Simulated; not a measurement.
# YSI: the cost of one run

Computed with an electronic-structure code (DFT PBE, scalar-relativistic, plane waves, PAW, unless a step's input says otherwise).

1 further run of the same task is left out (set aside as unsound or not needed).

### 1 The structure to begin with

Symmetry: P4/nmm, No. 129, tetragonal system. The conventional cell has a = 3.860 Å, b = 3.860 Å, c = 5.500 Å, α = 90.00°, β = 90.00°, γ = 90.00°. Around Y (site symmetry 4mm) lie 4 O at 2.25 Å and 4 F at 2.51 Å. Around O (site symmetry -4m2) lie 4 Y at 2.25 Å. F (site symmetry -4m2) is surrounded by 4 Y at 2.51 Å.

Coordinates:

```cif
data_structure
_symmetry_space_group_name_H-M 'P4/nmm:1'
_symmetry_Int_Tables_number 129
_cell_length_a 3.8598
_cell_length_b 3.8598
_cell_length_c 5.4997
_cell_angle_alpha 90.000
_cell_angle_beta 90.000
_cell_angle_gamma 90.000
_cell_volume 81.93
loop_
_atom_site_label
_atom_site_type_symbol
_atom_site_symmetry_multiplicity
_atom_site_Wyckoff_symbol
_atom_site_fract_x
_atom_site_fract_y
_atom_site_fract_z
_atom_site_occupancy
Y1 Y 2 c 0.50000 0.00000 0.70956 1
O1 O 2 b 0.00000 0.00000 0.50000 1
F1 F 2 a 0.50000 0.50000 0.00000 1
```

It goes back to an entry of the Materials Project, which need not be the stable form.

It is the result of an earlier relaxation at this level (volume 13.66 Å³/atom; gap on the mesh: 5.08 eV).

### 2 F → I, O → S: the starting cell

The start of YSI: fractional positions of relaxed YOF, cell scaled by 1.243, a guess from tabulated radii.

### 3 Quick check of gap, pressure and forces (YSI)

Contents of input.yaml:

```yaml
crystal:
  lattice:
    - [4.7959170596, 0.0, 0.0]
    - [0.0, 4.7959170596, 0.0]
    - [0.0, 0.0, 6.8336030595]
  atoms:
    - { symbol: "Y", position: [0.5, 0.0, 0.7095573139] }
    - { symbol: "Y", position: [0.0, 0.5, 0.2904426861] }
    - { symbol: S, position: [0.0, 0.0, 0.5] }
    - { symbol: S, position: [0.5, 0.5, 0.5] }
    - { symbol: I, position: [0.5, 0.5, 0.0] }
    - { symbol: I, position: [0.0, 0.0, 0.0] }
basis:
  ecutwfc: 420
kpoints:
  mp_grid: { grid: [4, 4, 4] }
hamiltonian:
  xc: pbe
scf:
  occupations: { method: gaussian, width: 0.1 }
output:
  forces: true
  stress: true
  eigenvalues: true
```

Started as:

```bash
$ dft run input.yaml --threads 1 --pin off --max-ram 2560MiB --backend cpu --events-out ev --progress --plain --runs-dir out
```

What time and memory should one allow on 1 thread of Intel Xeon Platinum 8259CL at 2.50GHz (Skylake/Cascade Lake), shared host?

About 8.4 s, with a peak of 0.49 GiB.
